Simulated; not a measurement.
# NdSb2: from a guess to a relaxed structure, part 2 of 3

The task: take a trial cell of NdSb2 to zero force and stress.

DFT PBE, scalar-relativistic, plane waves, PAW; 4f electrons in the core of a trivalent norm-conserving potential.

## 4. Coarse relaxation, continued

The end of the coarse run is made exact in the group found at a tolerance of 0.06 Å and reduced to its primitive cell.

input.yaml

```yaml
crystal:
  lattice:
    - [6.0784408918, 0.0, 0.0]
    - [0.0, 6.0784408918, 0.0]
    - [0.0, 0.0, 3.5447119521]
  atoms:
    - { symbol: Nd, position: [0.0, 0.0, 0.5] }
    - { symbol: Sb, position: [0.5, 0.0, 0.5] }
    - { symbol: Sb, position: [0.0, 0.5, 0.5] }
basis:
  ecutwfc: 660
kpoints:
  mp_grid: { grid: [4, 4, 6] }
hamiltonian:
  xc: pbe
  pseudopotentials:
    kind: paw
    paw: { Nd: "pseudopotentials/pbe/nc/lanthanide_3plus/Nd.nc.paw" }
scf:
  occupations: { method: gaussian, width: 0.1 }
  lower_state_search: "off"
output:
  forces: true
  stress: true
  eigenvalues: true
relax:
  adjacent_minimum: "off"
  f_tol: 0.04
  max_steps: 70
  cell: { stress_tol: 0.4 }
```

On the command line:

```sh
$ dft run input.yaml --threads 1 --pin off --max-ram 2560MiB --backend cpu --events-out ev --progress --plain --runs-dir out
```

The log of the run:

```text
Warning: RAYON_NUM_THREADS=1 ignored (pool sized by the plan → 1); use --threads N
Nd: read from a norm-conserving record beside PAW files; such a site has no one-centre terms, and under a hybrid no exact exchange with its core (scaled_semilocal), whatever hamiltonian.pseudopotentials.frozen_core_exchange says
Engine: dft, aarch64-unknown-linux-gnu
Pseudopotentials: kind: paw
Pseudopotential: Nd, nc, valence charge 11, recommended cutoff 653.07327 eV (normal), <dir>
Pseudopotential: Sb, paw, valence charge 15, recommended cutoff 420 eV (normal), Sb.paw
Functional definition: PBE
  parameter kappa = 0.804
  parameter beta = 0.06672455060314922
  exchange = pbe_x(kappa = kappa, mu = beta*pi^2/3)
  correlation = pbe_c(beta = beta)
Crystal: 3 atoms, lattice volume = 130.968 Å³
Basis set: ecut = 660 eV, 5051 PW (Γ), exchange–correlation on 108×108×60 points (8 copies of the dense FFT grid, shifted against one another)
Bands: 25, of which v1, the nominal top of the filled ones, is band 21 counted from 1 (20 counted from 0)
Symmetry: 16 space group operations
Space group: P4/mmm (ITA 123), of the structure as read, at distance tolerance 5.1e-5 Å
k-points: 24 of 96
Non-local potential: Nd, projectors of the file, l = 0: 2, l = 1: 2, l = 2: 2, l = 3: 1
Non-local potential: Sb, projectors of the file, l = 0: 2, l = 1: 2, l = 2: 2, l = 3: 2
PAW form: soft (Blöchl's): semilocal exchange-correlation on the pseudo side does not see the compensation charge
PAW one-centre angular grid: Sb, 590 points (default); XC on 64 Gauss nodes
Initial density: superposition of atomic densities (chi_scale 0.1, normalization cell, long waves kept (reshape's long-wave potential 0.01 eV rms))
Initial wavefunctions: pseudopotential atomic-orbital guess
Functional: x = pbe(κ = 0.804, μ = 0.2195149727645171), c = pbe(β = 0.06672455060314922)
SCF iter   1: F=—  HF=-14011.798920 eV  |F-HF|=—  |Δ(HF+E_count)|=         —  Δρ=5.59e-2  dr2=1.94e1  ethr=3.10e-3  ⟨swp⟩=6.2  Hψ=2910  notcnv=0
preconditioner: auto → LDOS  [metal: Δε(μ)=0.053 eV  Ē_g=4.914 eV  σ=0.100 eV  W_gap=0.29  n_scr=22 (ndim 8)  ℏωp=11.7 eV  f_vac=0.093  D(μ)=1.69/eV (n_scr^D=8)  β→1.0]
SCF iter   2: F=—  HF=-14009.778624 eV  |F-HF|=—  |Δ(HF+E_count)|=    2.02e0  Δρ=3.61e-2  dr2=6.70e0  ethr=3.10e-3  ⟨swp⟩=5.0  Hψ=1728  notcnv=0  defer=6
SCF iter   3: F=—  HF=-14008.330088 eV  |F-HF|=—  |Δ(HF+E_count)|=    1.45e0  Δρ=4.83e-3  dr2=7.57e-2  ethr=3.10e-3  ⟨swp⟩=4.0  Hψ=1461  notcnv=0  defer=8
SCF iter   4: F=—  HF=-14008.319973 eV  |F-HF|=—  |Δ(HF+E_count)|=   1.01e-2  Δρ=1.90e-3  dr2=6.42e-3  ethr=1.85e-4  ⟨swp⟩=2.1  Hψ=746  notcnv=0  defer=8
SCF iter   5: F=—  HF=-14008.321988 eV  |F-HF|=—  |Δ(HF+E_count)|=   2.02e-3  Δρ=9.20e-4  dr2=1.95e-3  ethr=1.56e-5  ⟨swp⟩=2.2  Hψ=1095  notcnv=0  defer=8
SCF iter   6: F=—  HF=-14008.321759 eV  |F-HF|=—  |Δ(HF+E_count)|=   2.29e-4  Δρ=2.63e-4  dr2=8.26e-5  ethr=4.77e-6  ⟨swp⟩=3.0  Hψ=1089  notcnv=0  defer=8
SCF iter   7: F=—  HF=-14008.321838 eV  |F-HF|=—  |Δ(HF+E_count)|=   7.92e-5  Δρ=8.73e-5  dr2=1.05e-5  ethr=2.01e-7  ⟨swp⟩=2.0  Hψ=740  notcnv=0  defer=8
SCF iter   8: F=—  HF=-14008.321844 eV  |F-HF|=—  |Δ(HF+E_count)|=   6.28e-6  Δρ=1.75e-5  dr2=6.72e-7  ethr=2.55e-8  ⟨swp⟩=2.0  Hψ=790  notcnv=0  defer=8
SCF iter   9: F=-14008.321844 eV  HF=-14008.321844 eV  |F-HF|=1.66e-8  |Δ(HF+E_count)|=   1.70e-7  Δρ=2.59e-6  dr2=2.90e-8  ethr=2.44e-10  ⟨swp⟩=9.8  Hψ=3272  notcnv=0
SCF 1 converged in 9 iterations: F = -14008.321844 eV  dr2 = 2.90e-8
relax step   1: F+E_penalty+E_count = -14008.32184435 eV  Δ(F+E_penalty+E_count) = +0.000e0 eV  max|allowed force component| = 2.840e-29 eV/Å  Δτ_max = 0.0000 Å  P = -0.069 GPa  Ω = 130.968 Å³  (9 SCF iters, dr2 threshold 1.00e-7 eV, accepted)
Crystal: 3 atoms, lattice volume = 129.354 Å³
Basis set: ecut = 660 eV, 4947 PW (Γ), exchange–correlation on 108×108×60 points (8 copies of the dense FFT grid, shifted against one another)
Initial density: handed on by an earlier stage of this run
Initial wavefunctions: those handed on with the density
iter 1 solved again at ethr=2.12e-5 eV; its pass at ethr=3.10e-3 eV (dr2=8.68e-3 eV) is discarded
SCF iter   1: F=—  HF=-14008.507427 eV  |F-HF|=—  |Δ(HF+E_count)|=         —  Δρ=2.62e-3  dr2=9.32e-3  ethr=2.12e-5  ⟨swp⟩=2.5  Hψ=4083  notcnv=0
preconditioner: auto → LDOS  [metal: Δε(μ)=0.054 eV  Ē_g=5.411 eV  σ=0.100 eV  W_gap=0.30  n_scr=22 (ndim 8)  ℏωp=11.8 eV  f_vac=0.114  D(μ)=4.59/eV (n_scr^D=38)  β→1.0]
SCF iter   2: F=—  HF=-14008.506941 eV  |F-HF|=—  |Δ(HF+E_count)|=   4.86e-4  Δρ=7.67e-4  dr2=8.57e-4  ethr=2.12e-5  ⟨swp⟩=2.0  Hψ=707  notcnv=0
SCF iter   3: F=—  HF=-14008.507456 eV  |F-HF|=—  |Δ(HF+E_count)|=   5.15e-4  Δρ=2.21e-4  dr2=6.33e-5  ethr=2.09e-6  ⟨swp⟩=2.0  Hψ=845  notcnv=0
SCF iter   4: F=—  HF=-14008.507526 eV  |F-HF|=—  |Δ(HF+E_count)|=   6.94e-5  Δρ=1.32e-4  dr2=4.15e-5  ethr=1.54e-7  ⟨swp⟩=2.0  Hψ=1090  notcnv=0
SCF iter   5: F=—  HF=-14008.507522 eV  |F-HF|=—  |Δ(HF+E_count)|=   3.82e-6  Δρ=6.51e-5  dr2=8.25e-6  ethr=1.01e-7  ⟨swp⟩=2.6  Hψ=1080  notcnv=0
SCF iter   6: F=—  HF=-14008.507522 eV  |F-HF|=—  |Δ(HF+E_count)|=   9.02e-8  Δρ=2.69e-5  dr2=9.20e-7  ethr=2.01e-8  ⟨swp⟩=2.3  Hψ=858  notcnv=0
SCF iter   7: F=-14008.507523 eV  HF=-14008.507523 eV  |F-HF|=1.34e-7  |Δ(HF+E_count)|=   6.25e-7  Δρ=8.50e-6  dr2=4.41e-8  ethr=7.32e-10  ⟨swp⟩=7.0  Hψ=2854  notcnv=0
SCF 2 converged in 7 iterations: F = -14008.507523 eV  dr2 = 4.41e-8
relax step   2: F+E_penalty+E_count = -14008.50752274 eV  Δ(F+E_penalty+E_count) = -1.857e-1 eV  max|allowed force component| = 1.641e-28 eV/Å  Δτ_max = 0.0000 Å  P = -1.131 GPa  Ω = 129.354 Å³  energy of the carried Pulay correction = +1.525e-5 eV  (7 SCF iters, dr2 threshold 3.00e-7 eV, accepted)
Crystal: 3 atoms, lattice volume = 123.160 Å³
Basis set: ecut = 660 eV, 4737 PW (Γ), exchange–correlation on 108×108×60 points (8 copies of the dense FFT grid, shifted against one another)
iter 1 solved again at ethr=3.83e-4 eV; its pass at ethr=3.10e-3 eV (dr2=1.57e-1 eV) is discarded
SCF iter   1: F=—  HF=-14008.621048 eV  |F-HF|=—  |Δ(HF+E_count)|=         —  Δρ=5.46e-3  dr2=1.59e-1  ethr=3.83e-4  ⟨swp⟩=1.3  Hψ=3833  notcnv=0
preconditioner: auto → LDOS  [metal: Δε(μ)=0.026 eV  Ē_g=5.552 eV  σ=0.100 eV  W_gap=0.14  n_scr=30 (ndim 8)  ℏωp=12.1 eV  f_vac=0.111  D(μ)=6.87/eV (n_scr^D=70)  β→1.0]
SCF iter   2: F=—  HF=-14008.589337 eV  |F-HF|=—  |Δ(HF+E_count)|=   3.17e-2  Δρ=2.88e-3  dr2=1.58e-2  ethr=3.83e-4  ⟨swp⟩=2.2  Hψ=728  notcnv=0
SCF iter   3: F=—  HF=-14008.609150 eV  |F-HF|=—  |Δ(HF+E_count)|=   1.98e-2  Δρ=9.44e-4  dr2=1.70e-3  ethr=3.86e-5  ⟨swp⟩=2.0  Hψ=994  notcnv=0
SCF iter   4: F=—  HF=-14008.609624 eV  |F-HF|=—  |Δ(HF+E_count)|=   4.75e-4  Δρ=4.05e-4  dr2=1.78e-4  ethr=4.15e-6  ⟨swp⟩=2.6  Hψ=1016  notcnv=0
SCF iter   5: F=—  HF=-14008.609640 eV  |F-HF|=—  |Δ(HF+E_count)|=   1.58e-5  Δρ=2.08e-4  dr2=4.52e-5  ethr=4.34e-7  ⟨swp⟩=2.0  Hψ=1076  notcnv=0
SCF iter   6: F=—  HF=-14008.609702 eV  |F-HF|=—  |Δ(HF+E_count)|=   6.17e-5  Δρ=8.35e-5  dr2=1.34e-5  ethr=1.10e-7  ⟨swp⟩=2.0  Hψ=798  notcnv=0
SCF iter   7: F=—  HF=-14008.609706 eV  |F-HF|=—  |Δ(HF+E_count)|=   4.32e-6  Δρ=2.85e-5  dr2=2.09e-6  ethr=3.27e-8  ⟨swp⟩=1.9  Hψ=666  notcnv=0
SCF iter   8: F=-14008.609707 eV  HF=-14008.609707 eV  |F-HF|=4.14e-8  |Δ(HF+E_count)|=   4.56e-7  Δρ=5.33e-6  dr2=2.61e-8  ethr=7.32e-10  ⟨swp⟩=4.7  Hψ=2628  notcnv=0
the search or the solves at the SCF's close seem to have found levels that the self-consistency loop had missed (the run counts 1). By its estimate they hold under 1e-12 electrons; where the run keeps them, the occupations were computed again with them
SCF 3 converged in 8 iterations: F = -14008.609707 eV  dr2 = 2.61e-8
relax step   3: F+E_penalty+E_count = -14008.60970676 eV  Δ(F+E_penalty+E_count) = -1.022e-1 eV  max|allowed force component| = 4.207e-30 eV/Å  Δτ_max = 0.0000 Å  P = -0.304 GPa  Ω = 123.160 Å³  energy of the carried Pulay correction = +7.266e-5 eV  (8 SCF iters, dr2 threshold 3.00e-7 eV, accepted)
Crystal: 3 atoms, lattice volume = 120.043 Å³
Basis set: ecut = 660 eV, 4629 PW (Γ), exchange–correlation on 108×108×60 points (8 copies of the dense FFT grid, shifted against one another)
iter 1 solved again at ethr=2.08e-4 eV; its pass at ethr=3.10e-3 eV (dr2=8.54e-2 eV) is discarded
SCF iter   1: F=—  HF=-14008.644552 eV  |F-HF|=—  |Δ(HF+E_count)|=         —  Δρ=4.56e-3  dr2=8.74e-2  ethr=2.08e-4  ⟨swp⟩=1.4  Hψ=3756  notcnv=0
preconditioner: auto → LDOS  [metal: Δε(μ)=0.014 eV  Ē_g=5.636 eV  σ=0.100 eV  W_gap=0.08  n_scr=30 (ndim 8)  ℏωp=12.2 eV  f_vac=0.112  D(μ)=4.79/eV (n_scr^D=38)  β→1.0]
SCF iter   2: F=—  HF=-14008.629406 eV  |F-HF|=—  |Δ(HF+E_count)|=   1.51e-2  Δρ=1.29e-3  dr2=1.12e-3  ethr=2.08e-4  ⟨swp⟩=1.9  Hψ=677  notcnv=0
SCF iter   3: F=—  HF=-14008.633631 eV  |F-HF|=—  |Δ(HF+E_count)|=   4.23e-3  Δρ=3.37e-4  dr2=1.47e-4  ethr=2.72e-6  ⟨swp⟩=2.0  Hψ=1166  notcnv=0
SCF iter   4: F=—  HF=-14008.633719 eV  |F-HF|=—  |Δ(HF+E_count)|=   8.80e-5  Δρ=2.04e-4  dr2=4.79e-5  ethr=3.58e-7  ⟨swp⟩=2.0  Hψ=1067  notcnv=0
SCF iter   5: F=—  HF=-14008.633714 eV  |F-HF|=—  |Δ(HF+E_count)|=   5.69e-6  Δρ=3.93e-5  dr2=3.45e-6  ethr=1.17e-7  ⟨swp⟩=2.0  Hψ=1071  notcnv=0
SCF iter   6: F=-14008.633714 eV  HF=-14008.633714 eV  |F-HF|=3.25e-8  |Δ(HF+E_count)|=   2.91e-7  Δρ=1.02e-5  dr2=1.99e-7  ethr=7.32e-10  ⟨swp⟩=8.2  Hψ=3113  notcnv=0
SCF 4 converged in 6 iterations: F = -14008.633714 eV  dr2 = 1.99e-7
relax step   4: F+E_penalty+E_count = -14008.63371386 eV  Δ(F+E_penalty+E_count) = -2.401e-2 eV  max|allowed force component| = 4.207e-30 eV/Å  Δτ_max = 0.0000 Å  P = +0.075 GPa  Ω = 120.043 Å³  energy of the carried Pulay correction = +1.027e-4 eV  (6 SCF iters, dr2 threshold 3.00e-7 eV, accepted)
Crystal: 3 atoms, lattice volume = 118.451 Å³
Basis set: ecut = 660 eV, 4557 PW (Γ), exchange–correlation on 108×108×60 points (8 copies of the dense FFT grid, shifted against one another)
iter 1 solved again at ethr=1.74e-4 eV; its pass at ethr=3.10e-3 eV (dr2=7.13e-2 eV) is discarded
SCF iter   1: F=—  HF=-14008.636445 eV  |F-HF|=—  |Δ(HF+E_count)|=         —  Δρ=3.95e-3  dr2=7.31e-2  ethr=1.74e-4  ⟨swp⟩=1.4  Hψ=3552  notcnv=0
preconditioner: auto → LDOS  [insulator: Δε(μ)=0.150 eV  Ē_g=5.705 eV  σ=0.100 eV  W_gap=0.53  n_scr=22 (ndim 8)  ℏωp=12.3 eV  f_vac=0.117  D(μ)=2.91/eV (n_scr^D=14)  ε∞_Penn≈5.6  β→1.0]
SCF iter   2: F=—  HF=-14008.622174 eV  |F-HF|=—  |Δ(HF+E_count)|=   1.43e-2  Δρ=1.38e-3  dr2=8.87e-3  ethr=1.74e-4  ⟨swp⟩=2.3  Hψ=780  notcnv=0
SCF iter   3: F=—  HF=-14008.621054 eV  |F-HF|=—  |Δ(HF+E_count)|=   1.12e-3  Δρ=2.93e-4  dr2=2.42e-4  ethr=2.16e-5  ⟨swp⟩=1.8  Hψ=738  notcnv=0
SCF iter   4: F=—  HF=-14008.621088 eV  |F-HF|=—  |Δ(HF+E_count)|=   3.35e-5  Δρ=1.10e-4  dr2=1.97e-5  ethr=5.91e-7  ⟨swp⟩=2.4  Hψ=1103  notcnv=0
SCF iter   5: F=—  HF=-14008.621084 eV  |F-HF|=—  |Δ(HF+E_count)|=   4.34e-6  Δρ=2.98e-5  dr2=2.46e-6  ethr=4.80e-8  ⟨swp⟩=2.0  Hψ=1060  notcnv=0
SCF iter   6: F=-14008.621084 eV  HF=-14008.621084 eV  |F-HF|=1.48e-8  |Δ(HF+E_count)|=   1.79e-8  Δρ=6.12e-6  dr2=3.11e-8  ethr=7.32e-10  ⟨swp⟩=6.0  Hψ=2940  notcnv=0
SCF 5 converged in 6 iterations: F = -14008.621084 eV  dr2 = 3.11e-8
relax step   5: F+E_penalty+E_count = -14008.62108354 eV  Δ(F+E_penalty+E_count) = +1.263e-2 eV  max|allowed force component| = 3.471e-29 eV/Å  Δτ_max = 0.0000 Å  P = +0.670 GPa  Ω = 118.451 Å³  energy of the carried Pulay correction = +1.184e-4 eV  (6 SCF iters, dr2 threshold 3.00e-7 eV, rejected (line search))
Crystal: 3 atoms, lattice volume = 120.244 Å³
Basis set: ecut = 660 eV, 4645 PW (Γ), exchange–correlation on 108×108×60 points (8 copies of the dense FFT grid, shifted against one another)
iter 1 solved again at ethr=1.82e-4 eV; its pass at ethr=3.10e-3 eV (dr2=7.47e-2 eV) is discarded
SCF iter   1: F=—  HF=-14008.648509 eV  |F-HF|=—  |Δ(HF+E_count)|=         —  Δρ=3.77e-3  dr2=7.60e-2  ethr=1.82e-4  ⟨swp⟩=1.8  Hψ=3525  notcnv=0
preconditioner: auto → LDOS  [metal: Δε(μ)=0.053 eV  Ē_g=5.720 eV  σ=0.100 eV  W_gap=0.28  n_scr=30 (ndim 8)  ℏωp=12.2 eV  f_vac=0.118  D(μ)=3.37/eV (n_scr^D=22)  β→1.0]
SCF iter   2: F=—  HF=-14008.634434 eV  |F-HF|=—  |Δ(HF+E_count)|=   1.41e-2  Δρ=1.48e-3  dr2=3.20e-3  ethr=1.82e-4  ⟨swp⟩=2.0  Hψ=719  notcnv=0
SCF iter   3: F=—  HF=-14008.635971 eV  |F-HF|=—  |Δ(HF+E_count)|=   1.54e-3  Δρ=4.92e-4  dr2=3.61e-4  ethr=7.81e-6  ⟨swp⟩=2.3  Hψ=1150  notcnv=0
SCF iter   4: F=—  HF=-14008.636019 eV  |F-HF|=—  |Δ(HF+E_count)|=   4.80e-5  Δρ=2.66e-4  dr2=8.30e-5  ethr=8.81e-7  ⟨swp⟩=2.0  Hψ=1063  notcnv=0
SCF iter   5: F=—  HF=-14008.635987 eV  |F-HF|=—  |Δ(HF+E_count)|=   3.24e-5  Δρ=4.52e-5  dr2=2.19e-6  ethr=2.02e-7  ⟨swp⟩=2.0  Hψ=1064  notcnv=0
SCF iter   6: F=—  HF=-14008.636025 eV  |F-HF|=—  |Δ(HF+E_count)|=   3.79e-5  Δρ=9.27e-6  dr2=1.70e-7  ethr=5.33e-9  ⟨swp⟩=2.0  Hψ=1067  notcnv=0
SCF iter   7: F=—  HF=-14008.636025 eV  |F-HF|=—  |Δ(HF+E_count)|=   3.83e-8  Δρ=2.74e-6  dr2=6.32e-9  ethr=4.14e-10  ⟨swp⟩=2.0  Hψ=780  notcnv=0
SCF iter   8: F=-14008.636025 eV  HF=-14008.636025 eV  |F-HF|=2.00e-10  |Δ(HF+E_count)|=   7.76e-9  Δρ=4.55e-7  dr2=2.07e-10  ethr=4.68e-12  ⟨swp⟩=6.2  Hψ=2653  notcnv=0
the search or the solves at the SCF's close seem to have found levels that the self-consistency loop had missed (the run counts 3). By its estimate they hold under 1e-12 electrons; where the run keeps them, the occupations were computed again with them
SCF 6 converged in 8 iterations: F = -14008.636025 eV  dr2 = 2.07e-10
relax step   6: F+E_penalty+E_count = -14008.63602469 eV  Δ(F+E_penalty+E_count) = -2.311e-3 eV  max|allowed force component| = 3.155e-29 eV/Å  Δτ_max = 0.0000 Å  P = +0.012 GPa  Ω = 120.244 Å³  energy of the carried Pulay correction = +1.008e-4 eV  (8 SCF iters, accepted)
Basis set: ecut = 660 eV, 4645 PW (Γ), exchange–correlation on 108×108×54 points (8 copies of the dense FFT grid, shifted against one another)
Initial wavefunctions: pseudopotential atomic-orbital guess (no wavefunctions were taken with the density)
iter 1 solved again at ethr=3.08e-7 eV; its pass at ethr=3.10e-3 eV (dr2=1.26e-4 eV) is discarded
SCF iter   1: F=—  HF=-14008.635901 eV  |F-HF|=—  |Δ(HF+E_count)|=         —  Δρ=3.80e-5  dr2=8.81e-8  ethr=3.08e-7  ⟨swp⟩=3.6  Hψ=4526  notcnv=0
eigensolver tolerance schedule: the retry pair's looser diagonalisation over-reported the residual by 1432.21 of it (diagonalisation noise at 0.17 of the residual, at the tolerance the schedule requests for it); recorded, not acted on — ethr = c·dr2/N_el stays at c = 1.0e-1
preconditioner: auto → LDOS  [metal: Δε(μ)=0.088 eV  Ē_g=5.667 eV  σ=0.100 eV  W_gap=0.45  n_scr=30 (ndim 8)  ℏωp=12.2 eV  f_vac=0.117  D(μ)=3.72/eV (n_scr^D=30)  β→1.0]
SCF iter   2: F=—  HF=-14008.635895 eV  |F-HF|=—  |Δ(HF+E_count)|=   6.10e-6  Δρ=1.52e-6  dr2=7.53e-10  ethr=4.68e-12  ⟨swp⟩=7.0  Hψ=4220  notcnv=0
SCF iter   3: F=-14008.635895 eV  HF=-14008.635895 eV  |F-HF|=1.82e-11  |Δ(HF+E_count)|=  9.79e-10  Δρ=2.14e-7  dr2=4.17e-11  ethr=1.84e-12  ⟨swp⟩=3.0  Hψ=2458  notcnv=0
SCF 7 converged in 3 iterations: F = -14008.635895 eV  dr2 = 4.17e-11
relax step   7: F+E_penalty+E_count = -14008.63589506 eV  Δ(F+E_penalty+E_count) = +1.296e-4 eV  max|allowed force component| = 1.809e-28 eV/Å  Δτ_max = 0.0000 Å  P = +0.012 GPa  Ω = 120.244 Å³  stress off target by 1.13e-1 GPa  SCF on the basis re-selected at this cell (its energy is not comparable with the rows above)  (3 SCF iters)
basis re-selected at this cell: Δ(F+E_penalty+E_count) = +1.296e-4 eV, ΔP = +0.000 GPa vs the last step (what re-selecting the basis moved, of the pressure what is left beyond the Pulay correction that the steps carried, after the strain that the cell walked since its last selection, with what the two solves' SCF thresholds leave and, on support functions, any second-order correction that the steps lacked; it is no measure of the basis error at this ecutwfc). The dense FFT grid was sized anew with the basis: this SCF ran on 54×54×27 points, the steps before it on 54×54×30, so part of this shift can come from that change (see relax.cell in the input reference). This SCF's stress stands 1.13e-1 GPa from its target on what of the cell is left free (relax.cell.stress_tol is 4.00e-1 GPa) and its largest allowed force component is 1.81e-28 eV/Å (relax.f_tol is 4.00e-2 eV/Å): within both
SCF converged after 3 iterations
Free energy (F): -14008.635895 eV
Harris-Foulkes:  -14008.635895 eV  (|F-HF|=1.82e-11)
Internal energy: -14008.617294 eV  (E = F + TS)
E sigma→0 (E₀):  -14008.626595 eV
Entropy (-TS):   -0.018601 eV (-6.200 meV/atom)
Fermi energy:    6.697165 eV
--- Per-component energies (eV) ---
  E_band       = -534.004092
  E_kinetic    = 654.020027
  E_local      = -4564.844837  (includes V_loc(G=0)·N_el)
  E_nonlocal   = 776.504277
  E_hartree    = 1979.953877
  E_xc         = -530.167222
  E_vxc        = -370.707877  (∫ρ·V_xc dr)
  E_paw        = -9150.666783  (= ΣΔE_a)
  E_vpaw       = -988.883130  (= ΣTr[D̂ρ^β])
  E_aug_tail   = -0.000000  (compensation charges beyond the density's cutoff)
  E_ewald      = -3173.416631
  E_smearing   = -0.018601  (= −TS)
  E_closure    = 0.000000  (closes the sum)
  Σ components = -14008.635895   (vs F -14008.635895, Δ=0.00e0)
--- Forces (eV/Å), atoms counted from 1 ---
  atom   1  Nd    -0.00000000     0.00000000     0.00000000
  atom   2  Sb     0.00000000     0.00000000     0.00000000
  atom   3  Sb    -0.00000000    -0.00000000     0.00000000
  max |Σ_I F_I| component: 2.15e-28 eV/Å
--- Stress (GPa, compression-positive) ---
        0.074644       0.000000       0.000000
        0.000000       0.074644       0.000000
        0.000000       0.000000      -0.113449
  P = ⅓ Tr σ = 0.0119 GPa (0.119 kbar)
--- Band table (eV; the first three rows and the last of 24) ---
  k-point 0: bands = ["-31.4986", "-21.9032", "-21.9021", "-21.7869", "-21.7869", "-21.7054", "-21.7035", "-21.7013", "-21.6964", "-21.6903", "-21.6903", "-12.5833", "-12.5833", "-11.6751", "-3.2650", "-2.7850", "4.6004", "4.6004", "5.4814", "6.2983", "6.2983", "7.3784", "9.2660", "9.5208", "10.3889"]
  k-point 1: bands = ["-31.4305", "-21.8634", "-21.8622", "-21.7999", "-21.7999", "-21.7038", "-21.7038", "-21.7013", "-21.7000", "-21.6993", "-21.6951", "-12.5103", "-12.5103", "-12.2889", "-2.8466", "-2.3746", "4.9189", "4.9189", "6.6543", "6.6543", "6.9202", "7.6926", "9.0548", "9.2239", "9.9168"]
  k-point 2: bands = ["-31.2902", "-21.8257", "-21.8257", "-21.7901", "-21.7887", "-21.7305", "-21.7305", "-21.6974", "-21.6927", "-21.6862", "-21.6841", "-13.3575", "-12.3590", "-12.3590", "-1.6742", "-1.2160", "5.0661", "5.6510", "5.6510", "5.6519", "7.3338", "7.3338", "8.1007", "8.1007", "8.4881"]
  k-point 23: bands = ["-31.2168", "-21.8390", "-21.8381", "-21.7608", "-21.7608", "-21.7447", "-21.7432", "-21.6940", "-21.6940", "-21.6737", "-21.6737", "-13.8318", "-12.2750", "-12.2750", "-0.0061", "-0.0061", "2.9799", "2.9799", "5.1657", "5.8147", "6.1309", "7.4905", "7.4905", "8.9778", "9.6267"]
--- Relaxed structure (6 steps of the walk, 5 accepted, 1 SCFs on fresh bases) ---
  F+E_penalty+E_count = -14008.63589506 eV   max|allowed force component| = 1.809e-28 eV/Å   (the final SCF, on the basis selected at the relaxed cell)
  cell:  # Å, volume = 120.2440 Å³
    - [6.2435082229839916, -1.152606079730491e-33, 0.0]
    - [-9.220848637843929e-34, 6.2435082229839916, 0.0]
    - [0.0, 0.0, 3.0846521436786563]
  atoms:
    - { symbol: Nd, position: [-7.941005523551533e-35, 1.6695785552162932e-35, 0.49999999999999994] }
    - { symbol: Sb, position: [0.49999999999999994, -1.2041593595150829e-36, 0.49999999999999994] }
    - { symbol: Sb, position: [9.92180899245834e-35, 0.49999999999999994, 0.49999999999999994] }
```

It took 78 s on 1 thread of Arm Neoverse V1, shared host; peak memory 0.47 GiB.

Relaxation path:

| step | energy from step 1 (eV/cell) | largest force component (eV/Å) | pressure (GPa) | volume (Å³) |
| --- | --- | --- | --- | --- |
| 1 | 0.0000 | 0.0000 | -0.07 | 130.97 |
| 2 | -0.1857 | 0.0000 | -1.13 | 129.35 |
| 3 | -0.2879 | 0.0000 | -0.30 | 123.16 |
| 4 | -0.3119 | 0.0000 | 0.08 | 120.04 |
| 5 | -0.2992 | 0.0000 | 0.67 | 118.45 |
| 6 | -0.3142 | 0.0000 | 0.01 | 120.24 |
| 7 | -0.3141 | 0.0000 | 0.01 | 120.24 |

Step 1 is the start. Step 7 repeats the geometry before it on a plane-wave basis chosen anew for that cell, so its energy need not be comparable with the rows above. Step 5 was tried and not accepted.

|  | before | after | change |
| --- | --- | --- | --- |
| a (Å) | 6.078 | 6.244 | +2.7 % |
| b (Å) | 6.078 | 6.244 | +2.7 % |
| c (Å) | 3.545 | 3.085 | -13.0 % |
| volume (Å³/atom) | 43.66 | 40.08 | -8.2 % |
| shortest distance (Å) | 3.039 | 3.085 | +1.5 % |
| space group (0.01 Å) | P4/mmm | P4/mmm | same |

Forces and stress were held to the start's 16 operations: a distortion of lower symmetry was not tested.

[end of part 2 of 3]
